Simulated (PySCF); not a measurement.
# C4H10OS2: a tour of settings, part 2 of 2

PySCF 2.14.0. Atoms count from 0. The steps go on from the part before.

### 4 Spin-spin couplings: PBE/6-311G**

Job settings and geometry (Å):

```
{"job": {"kind": "j", "xc": "PBE", "basis": "6-311G**", "scf": {"damp": 0.1, "guess": "sap"}}, "charge": 0, "multiplicity": 1}
C      2.279624    -0.509369    -0.477598
S      0.914150    -0.018325    -1.568357
C     -0.524757    -0.381713    -0.525525
C     -0.611449    -1.807794    -0.034479
S     -0.509820     0.772302     0.966650
C     -0.983585     2.272281     0.012017
O     -1.689602     0.389932     1.741059
H      2.370158    -1.591348    -0.460809
H      3.177692    -0.074171    -0.903365
H      2.107079    -0.112997     0.517855
H     -1.392688    -0.119964    -1.131287
H     -0.694035    -2.500761    -0.869803
H     -1.494352    -1.903622     0.595557
H      0.260081    -2.070318     0.561804
H     -2.009575     2.161461    -0.321519
H     -0.902510     3.123988     0.679426
H     -0.303412     2.382448    -0.825141
```

With the program's defaults for keys left out, this is: PBE/6-311G** indirect spin-spin coupling, non-relativistic, gas phase.

Output:

```text
damping 0.10 in the first 6 cycles
final grid: 133256 points
cycle   1  E = -1008.4821027538  dE =  1.588e+01  |g| = 6.585e+00  |ddm| = 2.260e+01
cycle   2  E = -956.1246701870  dE =  5.236e+01  |g| = 1.548e+01  |ddm| = 2.606e+01
cycle   3  E = -933.6808723508  dE =  2.244e+01  |g| = 1.486e+01  |ddm| = 2.465e+01
cycle   4  E = -939.2451218539  dE = -5.564e+00  |g| = 1.416e+01  |ddm| = 2.648e+01
cycle   5  E = -903.7196221621  dE =  3.553e+01  |g| = 1.708e+01  |ddm| = 2.815e+01
cycle   6  E = -778.3667859339  dE =  1.254e+02  |g| = 1.936e+01  |ddm| = 3.509e+01
cycle   7  E = -625.4310778794  dE =  1.529e+02  |g| = 3.365e+01  |ddm| = 5.633e+01
cycle   8  E = -929.8703455006  dE = -3.044e+02  |g| = 1.954e+01  |ddm| = 4.874e+01
cycle   9  E = -923.3451909722  dE =  6.525e+00  |g| = 1.524e+01  |ddm| = 5.809e+01
cycle  10  E = -990.7924002620  dE = -6.745e+01  |g| = 1.072e+01  |ddm| = 5.818e+01
cycle  11  E = -931.2207527857  dE =  5.957e+01  |g| = 1.457e+01  |ddm| = 2.170e+01
cycle  12  E = -1021.2960248322  dE = -9.008e+01  |g| = 5.801e+00  |ddm| = 1.816e+01
cycle  13  E = -1013.7215151217  dE =  7.575e+00  |g| = 5.611e+00  |ddm| = 1.532e+01
cycle  14  E = -1016.8307225398  dE = -3.109e+00  |g| = 5.435e+00  |ddm| = 1.894e+01
cycle  15  E = -1028.3957689820  dE = -1.157e+01  |g| = 1.963e+00  |ddm| = 1.098e+01
cycle  16  E = -1028.7010300354  dE = -3.053e-01  |g| = 1.670e+00  |ddm| = 3.614e+00
cycle  17  E = -1029.4062535858  dE = -7.052e-01  |g| = 3.561e-01  |ddm| = 1.793e+00
cycle  18  E = -1029.4263610658  dE = -2.011e-02  |g| = 2.456e-01  |ddm| = 6.632e-01
cycle  19  E = -1029.4392598604  dE = -1.290e-02  |g| = 1.181e-01  |ddm| = 3.604e-01
cycle  20  E = -1029.4421969242  dE = -2.937e-03  |g| = 3.419e-02  |ddm| = 1.624e-01
cycle  21  E = -1029.4423901429  dE = -1.932e-04  |g| = 1.948e-02  |ddm| = 5.399e-02
cycle  22  E = -1029.4424925222  dE = -1.024e-04  |g| = 3.769e-03  |ddm| = 2.784e-02
cycle  23  E = -1029.4424951105  dE = -2.588e-06  |g| = 2.309e-03  |ddm| = 5.327e-03
cycle  24  E = -1029.4424963486  dE = -1.238e-06  |g| = 2.317e-04  |ddm| = 2.435e-03
cycle  25  E = -1029.4424963581  dE = -9.496e-09  |g| = 1.465e-04  |ddm| = 5.114e-04
cycle  26  E = -1029.4424963618  dE = -3.645e-09  |g| = 1.018e-04  |ddm| = 2.434e-04
cycle  27  E = -1029.4424963643  dE = -2.547e-09  |g| = 1.446e-05  |ddm| = 1.085e-04
cycle  28  E = -1029.4424963644  dE = -4.684e-11  |g| = 4.885e-06  |ddm| = 2.012e-05
converged SCF energy = -1029.4424963644

Indirect spin-spin couplings (Hz)
  i      j    bonds     total        FC       PSO       DSO        SD
  0 C    1 S    1    -17.484   -18.945     1.425     0.036         -
  0 C    2 C    2     -0.875    -0.976     0.069     0.032         -
  0 C    3 C    3      1.839     1.859    -0.050     0.029         -
  0 C    4 S    3      3.540     3.632    -0.106     0.013         -
  0 C    5 C    4      0.407     0.454    -0.016    -0.031         -
  0 C    6 O    4      0.192     0.106     0.047     0.039         -
  0 C    7 H    1    126.412   124.844     0.765     0.803         -
  0 C    8 H    1    124.262   122.679     0.815     0.768         -
  0 C    9 H    1    127.120   125.553     0.698     0.869         -
  0 C   10 H    3      4.754     4.926     0.275    -0.447         -
  0 C   12 H    4      0.561     0.599     0.191    -0.229         -
  0 C   13 H    4      0.499     0.344    -0.249     0.404         -
  1 S    2 C    1    -21.261   -21.112    -0.206     0.057         -
  1 S    3 C    2     -0.337    -0.115    -0.225     0.003         -
  1 S    5 C    3      0.580     0.549     0.024     0.007         -
  1 S    7 H    2      1.065     0.939     0.162    -0.037         -
  1 S    8 H    2      7.905     7.431     0.502    -0.027         -
  1 S    9 H    2      0.932     0.607     0.349    -0.024         -
  1 S   10 H    2      8.629     8.422     0.192     0.015         -
  1 S   11 H    3      0.374     0.410    -0.044     0.009         -
  1 S   12 H    3      2.728     2.820     0.013    -0.105         -
  1 S   13 H    3      1.173     1.027     0.139     0.007         -
  1 S   16 H    4      0.484     0.522    -0.158     0.119         -
  2 C    3 C    1     32.995    33.870    -1.152     0.277         -
  2 C    4 S    1    -24.065   -23.820    -0.313     0.068         -
  2 C    5 C    2      0.124     0.254    -0.191     0.061         -
  2 C    6 O    2      0.449     0.034     0.412     0.003         -
  2 C    7 H    3      0.190     0.149    -0.005     0.046         -
  2 C    8 H    3      6.455     6.609     0.222    -0.376         -
  2 C    9 H    3      3.490     3.376    -0.167     0.281         -
  2 C   10 H    1    138.322   136.908     0.016     1.399         -
  2 C   11 H    2     -2.197    -2.253    -0.010     0.067         -
  2 C   12 H    2     -2.570    -2.705    -0.005     0.140         -
  2 C   13 H    2     -5.440    -5.462    -0.097     0.118         -
  2 C   14 H    3      3.459     3.402    -0.155     0.211         -
  2 C   15 H    3      8.565     8.698     0.210    -0.344         -
  2 C   16 H    3      0.840     0.769    -0.249     0.320         -
  3 C    4 S    2      3.973     4.008    -0.047     0.012         -
  3 C    5 C    3      0.619     0.673     0.013    -0.068         -
  3 C    6 O    3     -0.566    -0.573     0.021    -0.013         -
  3 C    9 H    4      0.571     0.526    -0.071     0.117         -
  3 C   10 H    2     -1.448    -1.427    -0.014    -0.006         -
  3 C   11 H    1    119.805   117.909     1.080     0.816         -
  3 C   12 H    1    114.499   112.672     0.974     0.853         -
  3 C   13 H    1    112.749   110.749     1.100     0.901         -
  3 C   14 H    4     -0.197    -0.162     0.123    -0.158         -
  3 C   15 H    4      1.090     1.215     0.236    -0.361         -
  4 S    5 C    1    -21.807   -21.246    -0.610     0.049         -
  4 S    7 H    4     -0.195    -0.172    -0.004    -0.019         -
  4 S    8 H    4      0.330     0.344     0.022    -0.036         -
  4 S    9 H    4     -0.227    -0.319    -0.064     0.156         -
  4 S   10 H    2      1.361     1.380    -0.052     0.033         -
  4 S   11 H    3      3.309     3.349     0.054    -0.093         -
  4 S   12 H    3      0.245     0.191     0.021     0.034         -
  4 S   13 H    3      0.599     0.590    -0.041     0.050         -
  4 S   14 H    2      1.246     1.271    -0.021    -0.004         -
  4 S   15 H    2      5.626     5.767    -0.146     0.004         -
  4 S   16 H    2      2.991     2.857     0.117     0.017         -
  5 C    6 O    2      0.102    -0.333     0.405     0.030         -
  5 C    7 H    5      0.490     0.592     0.170    -0.272         -
  5 C    9 H    5      0.200     0.226    -0.009    -0.018         -
  5 C   10 H    3      4.216     4.115    -0.236     0.337         -
  5 C   12 H    4     -0.274    -0.145     0.109    -0.238         -
  5 C   13 H    4     -0.296    -0.162     0.188    -0.323         -
  5 C   14 H    1    126.518   124.839     0.817     0.862         -
  5 C   15 H    1    124.772   123.021     0.948     0.802         -
  5 C   16 H    1    122.564   120.867     0.819     0.878         -
  6 O   10 H    3     -0.271    -0.152    -0.129     0.010         -
  6 O   11 H    4     -0.673    -0.653    -0.164     0.144         -
  6 O   12 H    4     -0.709    -0.553     0.105    -0.261         -
  6 O   14 H    3     -0.993    -0.900    -0.050    -0.043         -
  6 O   15 H    3     -0.120     0.117    -0.348     0.111         -
  6 O   16 H    3     -0.452    -0.931     0.145     0.335         -
  7 H    8 H    2    -10.666   -10.755     2.479    -2.391         -
  7 H    9 H    2     -6.477    -6.626     2.375    -2.226         -
  7 H   10 H    4     -0.892    -0.474     1.038    -1.455         -
  7 H   11 H    5      0.224     0.029    -0.491     0.686         -
  7 H   13 H    5      0.576    -0.067    -1.974     2.617         -
  7 H   14 H    6     -0.379    -0.023     0.804    -1.160         -
  7 H   15 H    6     -0.334    -0.012     0.766    -1.088         -
  7 H   16 H    6     -0.452    -0.107     0.628    -0.973         -
  8 H    9 H    2    -11.572   -11.717     2.399    -2.254         -
  8 H   10 H    4     -0.209     0.387     1.276    -1.873         -
  8 H   12 H    5     -0.335    -0.024     1.122    -1.433         -
  8 H   13 H    5     -0.159    -0.062     0.703    -0.801         -
  8 H   14 H    6     -0.316     0.004     0.717    -1.037         -
  8 H   15 H    6     -0.206    -0.027     0.420    -0.598         -
  9 H   10 H    4     -0.875    -0.460     1.050    -1.464         -
  9 H   13 H    5      0.494    -0.016    -1.359     1.869         -
  9 H   14 H    6     -0.242     0.108     0.629    -0.979         -
 10 H   11 H    3      3.216     2.969     0.142     0.105         -
 10 H   12 H    3      3.569     3.274     0.108     0.187         -
 10 H   13 H    3     11.954    12.213     2.112    -2.370         -
 10 H   14 H    4      0.444    -0.263    -1.611     2.318         -
 10 H   15 H    4     -0.306    -0.105     1.013    -1.214         -
 10 H   16 H    4      0.332    -0.101    -0.749     1.182         -
 11 H   12 H    2    -11.944   -11.982     2.250    -2.213         -
 11 H   13 H    2    -10.770   -10.882     2.210    -2.099         -
 11 H   14 H    5     -0.225    -0.084     0.556    -0.697         -
 11 H   15 H    5      0.706     1.055     1.005    -1.355         -
 12 H   13 H    2    -11.527   -11.689     2.032    -1.870         -
 12 H   15 H    5     -0.214     0.203     0.836    -1.253         -
 12 H   16 H    5     -0.270     0.064     0.786    -1.119         -
 13 H   14 H    5     -0.270     0.071     0.867    -1.208         -
 13 H   15 H    5     -0.527    -0.097     0.848    -1.278         -
 13 H   16 H    5     -0.373    -0.034     0.681    -1.020         -
 14 H   15 H    2     -9.855   -10.027     2.433    -2.262         -
 14 H   16 H    2     -9.836   -10.031     2.384    -2.189         -
 15 H   16 H    2    -11.081   -11.278     2.444    -2.247         -
```

It took 56 s on 1 thread of Arm Neoverse V2, shared host; peak memory 0.74 GiB.

The basis is not made for couplings: without tight functions at the nuclei these values are rough.

A choice of the couplings up to four bonds, sorted by the number of bonds, with means over like pairs; isotopes 13C, 1H, 17O, 33S:

```tsv
pair	bonds	J (Hz)	Fermi contact (Hz)	dihedral (°)
C2–H10	1	138.3	136.9	–
C0–H7	1	125.9	124.4	–
C5–H14	1	124.6	122.9	–
C3–H11	1	115.7	113.8	–
C2–C3	1	33.0	33.9	–
C2–S4	1	-24.1	-23.8	–
S4–C5	1	-21.8	-21.2	–
S1–C2	1	-21.3	-21.1	–
C0–S1	1	-17.5	-18.9	–
H11–H12	2	-11.4	-11.5	–
H14–H15	2	-10.3	-10.4	–
H7–H8	2	-9.6	-9.7	–
S1–H10	2	8.6	8.4	–
C3–S4	2	4.0	4.0	–
C2–H11	2	-3.4	-3.5	–
S1–H7	2	3.3	3.0	–
S4–H14	2	3.3	3.3	–
C3–H10	2	-1.4	-1.4	–
H10–H11	3	6.2	6.2	–
C0–H10	3	4.8	4.9	-179
C2–H14	3	4.3	4.3	–
C5–H10	3	4.2	4.1	-41
C0–S4	3	3.5	3.6	66
C2–H7	3	3.4	3.4	–
C0–C3	3	1.8	1.9	-57
S1–H11	3	1.4	1.4	–
S4–H11	3	1.4	1.4	–
```

The spin-dipole term was not solved, so all couplings lack that part.

The response was solved for the nuclei of C, H alone, so couplings that need other nuclei can be missing.

Quadrupole couplings from the field gradients of the same density:

```tsv
atom	isotope	eQq/h (MHz)	η
S1	33S	45.5	0.61
S4	33S	29.1	0.13
O6	17O	-9.412	0.42
```

Joined with the shifts from before (PW91/pcSseg-1, unscaled), the couplings predict the line list below for 500 MHz.

1H NMR δ 3.04 (q, J = 6.2 Hz, 1H), 2.72 (s, 3H), 2.07 (s, 3H), 1.74 (d, J = 6.2 Hz, 3H).

### 5 NMR shieldings: PBE0/pcSseg-1

Settings changed since step 4:

```diff
@@ -1,2 +1,2 @@
-{"job": {"kind": "j", "xc": "PBE", "basis": "6-311G**", "scf": {"damp": 0.1, "guess": "sap"}}, "charge": 0, "multiplicity": 1}
+{"job": {"kind": "nmr", "xc": "PBE0", "basis": "pcSseg-1", "pop": false, "scf": {"max_cycle": 8}}, "charge": 0, "multiplicity": 1}
 C      2.279624    -0.509369    -0.477598
```

Method: GIAO PBE0/pcSseg-1 NMR shielding, non-relativistic, gas phase.

Output:

```text
final grid: 133256 points
cycle   1  E = -1029.2252944527  dE =  9.197e-01  |g| = 8.990e-01  |ddm| = 3.783e+00
cycle   2  E = -1028.4357939784  dE =  7.895e-01  |g| = 2.128e+00  |ddm| = 3.764e+00
cycle   3  E = -1029.3717553742  dE = -9.360e-01  |g| = 2.235e-01  |ddm| = 3.246e+00
cycle   4  E = -1029.3821487658  dE = -1.039e-02  |g| = 1.065e-01  |ddm| = 3.499e-01
cycle   5  E = -1029.3848662927  dE = -2.718e-03  |g| = 2.007e-02  |ddm| = 1.192e-01
cycle   6  E = -1029.3849562144  dE = -8.992e-05  |g| = 7.520e-03  |ddm| = 2.957e-02
cycle   7  E = -1029.3849690321  dE = -1.282e-05  |g| = 2.056e-03  |ddm| = 8.587e-03
cycle   8  E = -1029.3849700767  dE = -1.045e-06  |g| = 5.033e-04  |ddm| = 2.847e-03
SCF not converged, last energy = -1029.3849700767
```

It took 8.2 s on 1 thread of Arm Neoverse V2, shared host; peak memory 0.75 GiB.

Why it failed: The cap of 8 cycles ended the SCF at a gradient of 5.0e-04. Cure: raise the cap. Numbers printed on the way are no properties of the molecule.

### 6 Side by side: NMR shifts

Isotropic shieldings (ppm) of some atoms, chosen among heavy atoms and hydrogens apart, means over like atoms, with basis size and wall time:

```tsv
run	C2	C5	C3	H14	H7	S4	S1	functions	time
PW91/pcSseg-1	105.2	133.3	166.8	28.93	29.58	144	499	183	34 s
OPBE/STO-3G in methanol	178.2	202.7	215.1	31.33	31.91	580	694	53	6.6 s
```

### 7 Results

The summary covers parts 1 to 2.

| quantity | value |
| --- | --- |
| 13C shifts against TMS (PW91/pcSseg-1) | 76.2, 48.2, 15.0, 14.7 ppm |
| 1H shifts against TMS (PW91/pcSseg-1, means over atoms taken as alike) | 3.04, 2.72, 2.07, 1.74 ppm |
| 17O shifts against H2O (PW91/pcSseg-1) | 82.9 ppm |
| shieldings of S (PW91/pcSseg-1) | S4 143.8, S1 498.7 ppm |
| largest coupling of the table (PBE/6-311G**) | 1J(C,H) C2–H10, 138.3 Hz |
| range of the shielding of S4 | 144 to 580 ppm |
| property runs in this session | 4, of which 1 failed and 1 gave unsound results |

Single values in the summary come from the first run of each kind that ended normally (PW91/pcSseg-1; PBE/6-311G**), which need not be the best level. At PW91/pcSseg-1: The widest tensor belongs to S4: span 460 ppm, with a paramagnetic part of -911 ppm. In the run at PBE/6-311G**, the largest coupling of the table is C2–H10, 138.3 Hz, of which the Fermi-contact term gives 136.9 Hz. Couplings across rotatable bonds belong to this one conformer; where others are populated, the observed values are averages. In ppm, S4 moves most: its shielding spreads over 436 ppm, from 144 (PW91/pcSseg-1) to 580 (OPBE/STO-3G in methanol). A minimal basis is unusable for shieldings, so that end is no result. Couplings from bases without tight functions are rough.
